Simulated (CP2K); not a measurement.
# InN2H5 (SMILES [NH2][InH][NH2]): PBE0/TZV2P-MOLOPT-PBE0-GTH (core potential)

Aim: the energy change on altering one bond length of InN2H5 at PBE0/TZV2P-MOLOPT-PBE0-GTH (core potential), from 2 runs. 

Program for the calculation: CP2K 2026.2.

6 further runs of the same task are left out: 3 that didn't finish, 3 set aside as unsound or not needed. Runs told in other sessions of the task aren't counted.

### Step 1. The molecule

The species is InN2H5 (8 atoms), meant as a singlet with charge 0. SMILES: `[NH2][InH][NH2]`. The shape is that of a PBE0-D4/def2-TZVP optimisation.

Bond lengths: N1–In2 2.018 Å, In2–N3 2.018 Å, N1–H4 1.008 Å, N1–H5 1.008 Å, In2–H6 1.703 Å, N3–H7 1.008 Å, N3–H8 1.008 Å. Angles: N1–In2–N3 112.7°, N1–In2–H6 123.6°, N3–In2–H6 123.6°, In2–N1–H4 119.3°, In2–N1–H5 119.7°, In2–N3–H7 119.7°, In2–N3–H8 119.3°, H4–N1–H5 109.6°, H7–N3–H8 109.6°.

### Step 2. A single-point energy at PBE0/TZV2P-MOLOPT-PBE0-GTH (core potential)

File molecule.inp:

```
&GLOBAL
  PROJECT_NAME molecule
  RUN_TYPE ENERGY
  PRINT_LEVEL MEDIUM
&END GLOBAL

&FORCE_EVAL
  METHOD QS
  &DFT
    BASIS_SET_FILE_NAME BASIS_MOLOPT_UZH
    BASIS_SET_FILE_NAME BASIS_ADMM_UZH
    POTENTIAL_FILE_NAME POTENTIAL_UZH
    &QS
      METHOD GPW
      EPS_DEFAULT 1.0E-10
    &END QS
    &MGRID
      CUTOFF 400
      REL_CUTOFF 50
      NGRIDS 4
    &END MGRID
    &POISSON
      PERIODIC NONE
      POISSON_SOLVER MULTIPOLE
    &END POISSON
    &SCF
      SCF_GUESS ATOMIC
      EPS_SCF 1.0E-06
      MAX_SCF 40
      &OT
        MINIMIZER CG
        PRECONDITIONER FULL_SINGLE_INVERSE
      &END OT
      &OUTER_SCF
        EPS_SCF 1.0E-06
        MAX_SCF 5
      &END OUTER_SCF
    &END SCF
    &XC
      &XC_FUNCTIONAL
        &PBE
          SCALE_X 0.75
          SCALE_C 1.0
        &END PBE
      &END XC_FUNCTIONAL
      &HF
        FRACTION 0.25
        &SCREENING
          EPS_SCHWARZ 1.0E-09
        &END SCREENING
        &MEMORY
          MAX_MEMORY 1050
        &END MEMORY
      &END HF
    &END XC
    &AUXILIARY_DENSITY_MATRIX_METHOD
      ADMM_TYPE ADMMS
      EXCH_CORRECTION_FUNC PBEX
    &END AUXILIARY_DENSITY_MATRIX_METHOD
    &PRINT
      &MOMENTS
        PERIODIC F
        REFERENCE COM
        MAX_MOMENT 1
      &END MOMENTS
      &MO_CUBES
        NLUMO 1
        NHOMO -1
        WRITE_CUBE F
      &END MO_CUBES
      &HIRSHFELD OFF
      &END HIRSHFELD
    &END PRINT
  &END DFT
  &SUBSYS
    &CELL
      ABC 10.1 10.8 10
      PERIODIC NONE
    &END CELL
    &COORD
      SCALED T
      N    0.40237129   0.58865278   0.38925500
      In   0.52293564   0.56150463   0.54750500
      N    0.57191584   0.38187500   0.57291500
      H    0.35163861   0.51631944   0.35129500
      H    0.34608416   0.66561574   0.38477500
      H    0.57749010   0.67765278   0.64870500
      H    0.65391584   0.35969907   0.62513500
      H    0.56070792   0.32234722   0.49605500
    &END COORD
    &KIND N
      BASIS_SET ORB TZV2P-MOLOPT-PBE0-GTH-q5
      BASIS_SET AUX_FIT admm-tzp-q5
      POTENTIAL GTH-PBE0-q5
    &END KIND
    &KIND In
      BASIS_SET ORB TZV2P-MOLOPT-PBE0-GTH-q13
      BASIS_SET AUX_FIT admm-tzp-q13
      POTENTIAL GTH-PBE0-q13
    &END KIND
    &KIND H
      BASIS_SET ORB TZV2P-MOLOPT-PBE0-GTH-q1
      BASIS_SET AUX_FIT admm-tzp-q1
      POTENTIAL GTH-PBE0-q1
    &END KIND
  &END SUBSYS
&END FORCE_EVAL
```

Launch:

```
$ OMP_NUM_THREADS=1 cp2k.psmp molecule.inp > molecule.out
```

Output:

```text
CP2K| version string:                                       CP2K version 2026.2
[...]
 GLOBAL| Method name                                                        CP2K
[...]
 GLOBAL| Run type                                                         ENERGY
[...]
 DFT| Spin restricted Kohn-Sham (RKS) calculation                            RKS
 DFT| Multiplicity                                                             1
[...]
 DFT| Charge                                                                   0
[...]
 FUNCTIONAL| PBE:
 QS| Method:                                                                 GPW
[...]
 QS| Density cutoff [a.u.]:                                                200.0
[...]
 QS| Relative density cutoff [a.u.]:                                        25.0
[...]
                             - Atoms:                                          8
[...]
                             - Spherical basis functions:                    169
[...]
 Number of electrons:                                                         28
[...]
     1 OT CG       0.80E-01    5.3     0.13345461       -76.2049920748 -7.62E+01
[...]
    39 OT CG       0.21E+00    3.3     0.00000073       -79.6361321454 -2.54E-10
  *** SCF run converged in    39 steps ***
[...]
  Overlap energy of the core charge distribution:               0.00000051633853
  Self energy of the core charge distribution:               -146.30398833822028
  Core Hamiltonian energy:                                     44.74271717395649
  Hartree energy:                                              35.92488419648038
  Exchange-correlation energy:                                -11.00452440790619
  Hartree-Fock Exchange energy:                                -2.99522128603644
  Total energy:                                               -79.63613214538751
[...]
                     Mulliken Population Analysis
 #  Atom  Element  Kind  Atomic population                           Net charge
       1     N        1          5.520752                             -0.520752
       2     In       2         12.247781                              0.752219
       3     N        1          5.521232                             -0.521232
       4     H        3          0.912716                              0.087284
       5     H        3          0.913424                              0.086576
       6     H        3          1.057389                             -0.057389
       7     H        3          0.913308                              0.086692
       8     H        3          0.913396                              0.086604
 # Total charge                             28.000000                  0.000000
[...]
  Dipole moment [Debye]
    X= -0.3773118E-01 Y= -0.6273825E-01 Z= -0.4452404E-01  Total=      0.0856862
[...]
 HOMO - LUMO gap [eV] :    6.210151
 ENERGY| Total FORCE_EVAL ( QS ) energy [hartree]            -79.636132145387506
[...]
```

Run time: 3.5 min. Hardware: 1 thread of Arm Neoverse V1, shared host; peak memory 1 GiB.

### Step 3. The distorted shape

molecule.inp: that of step 2 with these lines changed.

```diff
@@ -7,3 +7,3 @@
 &FORCE_EVAL
-  METHOD QS
+  METHOD Quickstep
   &DFT
@@ -16,2 +16,3 @@
     &END QS
+    ! real-space grids
     &MGRID
@@ -25,2 +26,3 @@
     &END POISSON
+    ! SCF settings
     &SCF
@@ -30,4 +32,4 @@
       &OT
-        MINIMIZER CG
-        PRECONDITIONER FULL_SINGLE_INVERSE
+        MINIMIZER DIIS
+        PRECONDITIONER FULL_ALL
       &END OT
@@ -35,3 +37,3 @@
         EPS_SCF 1.0E-06
-        MAX_SCF 5
+        MAX_SCF 10
       &END OUTER_SCF
@@ -59,2 +61,3 @@
     &END AUXILIARY_DENSITY_MATRIX_METHOD
+    ! extra output
     &PRINT
@@ -66,3 +69,3 @@
       &MO_CUBES
-        NLUMO 1
+        NLUMO 3
         NHOMO -1
@@ -74,5 +77,6 @@
   &END DFT
+  ! atoms, cell and kinds
   &SUBSYS
     &CELL
-      ABC 10.1 10.8 10
+      ABC 11.1 10.9 11.2
       PERIODIC NONE
@@ -80,12 +84,15 @@
     &COORD
-      SCALED T
-      N    0.40237129   0.58865278   0.38925500
-      In   0.52293564   0.56150463   0.54750500
-      N    0.57191584   0.38187500   0.57291500
-      H    0.35163861   0.51631944   0.35129500
-      H    0.34608416   0.66561574   0.38477500
-      H    0.57749010   0.67765278   0.64870500
-      H    0.65391584   0.35969907   0.62513500
-      H    0.56070792   0.32234722   0.49605500
+      N     -1.943841     1.092556    -2.392976
+      In     0.248000     0.564800     0.455500
+      N      0.742700    -1.375200     0.709600
+      H     -2.456241     0.311356    -2.772576
+      H     -2.512341     1.923756    -2.437776
+      H      0.799000     1.819200     1.467500
+      H      1.570900    -1.614700     1.231800
+      H      0.629500    -2.018100    -0.059000
     &END COORD
+    &TOPOLOGY
+      &CENTER_COORDINATES
+      &END CENTER_COORDINATES
+    &END TOPOLOGY
     &KIND N
```

Launch:

```
$ OMP_NUM_THREADS=1 cp2k.psmp -i molecule.inp -o molecule.out
```

Output, cut to the lines that bear on the results:

```text
CP2K| version string:                                       CP2K version 2026.2
[...]
 GLOBAL| Method name                                                        CP2K
[...]
 GLOBAL| Run type                                                         ENERGY
[...]
 DFT| Spin restricted Kohn-Sham (RKS) calculation                            RKS
 DFT| Multiplicity                                                             1
[...]
 DFT| Charge                                                                   0
[...]
 FUNCTIONAL| PBE:
 QS| Method:                                                                 GPW
[...]
 QS| Density cutoff [a.u.]:                                                200.0
[...]
 QS| Relative density cutoff [a.u.]:                                        25.0
[...]
                             - Atoms:                                          8
[...]
                             - Spherical basis functions:                    169
[...]
 Number of electrons:                                                         28
[...]
     1 OT DIIS     0.15E+00    5.5     0.17459937       -75.7719284232 -7.58E+01
[...]
     5 OT DIIS     0.15E+00    3.9     0.00000065       -79.4971379672 -4.90E-10
  *** SCF run converged in     5 steps ***
[...]
  Overlap energy of the core charge distribution:               0.00000051199206
  Self energy of the core charge distribution:               -146.30398833822028
  Core Hamiltonian energy:                                     44.49661742866926
  Hartree energy:                                              36.14921922242575
  Exchange-correlation energy:                                -10.89346316652281
  Hartree-Fock Exchange energy:                                -2.94552362554461
  Total energy:                                               -79.49713796720064
[...]
                     Mulliken Population Analysis
 #  Atom  Element  Kind  Atomic population                           Net charge
       1     N        1          5.495516                             -0.495516
       2     In       2         12.359566                              0.640434
       3     N        1          5.469549                             -0.469549
[...]
  Dipole moment [Debye]
    X=  0.2548825E+01 Y= -0.9731936E+00 Z=  0.2842371E+01  Total=      3.9398841
[...]
 HOMO - LUMO gap [eV] :    1.805433
 ENERGY| Total FORCE_EVAL ( QS ) energy [hartree]            -79.497137967200644
[...]
```

Wall time 2.9 min (1 thread of Arm Neoverse V1, shared host); peak memory 1.2 GiB.

### Step 4. Results

At PBE0/TZV2P-MOLOPT-PBE0-GTH (core potential):

| quantity | value |
| --- | --- |
| first shape: total energy | -79.63613 Eh |
| first shape: dipole moment | 0.09 D |
| first shape: HOMO energy | -6.69 eV |
| first shape: LUMO energy | -0.48 eV |
| first shape: HOMO–LUMO gap | 6.21 eV |
| distorted shape: total energy | -79.49714 Eh |
| distorted shape: dipole moment | 3.94 D |
| distorted shape: HOMO energy | -5.13 eV |
| distorted shape: LUMO energy | -3.32 eV |
| distorted shape: HOMO–LUMO gap | 1.81 eV |
| energy change with the N1–In2 bond stretched from 2.018 to 3.633 Å | 3.782 eV |

**Reading.** With the N1–In2 bond stretched from 2.018 to 3.633 Å the energy rises by 3.78 eV (87 kcal/mol). A restricted reference can't describe the breaking bond well at this length.
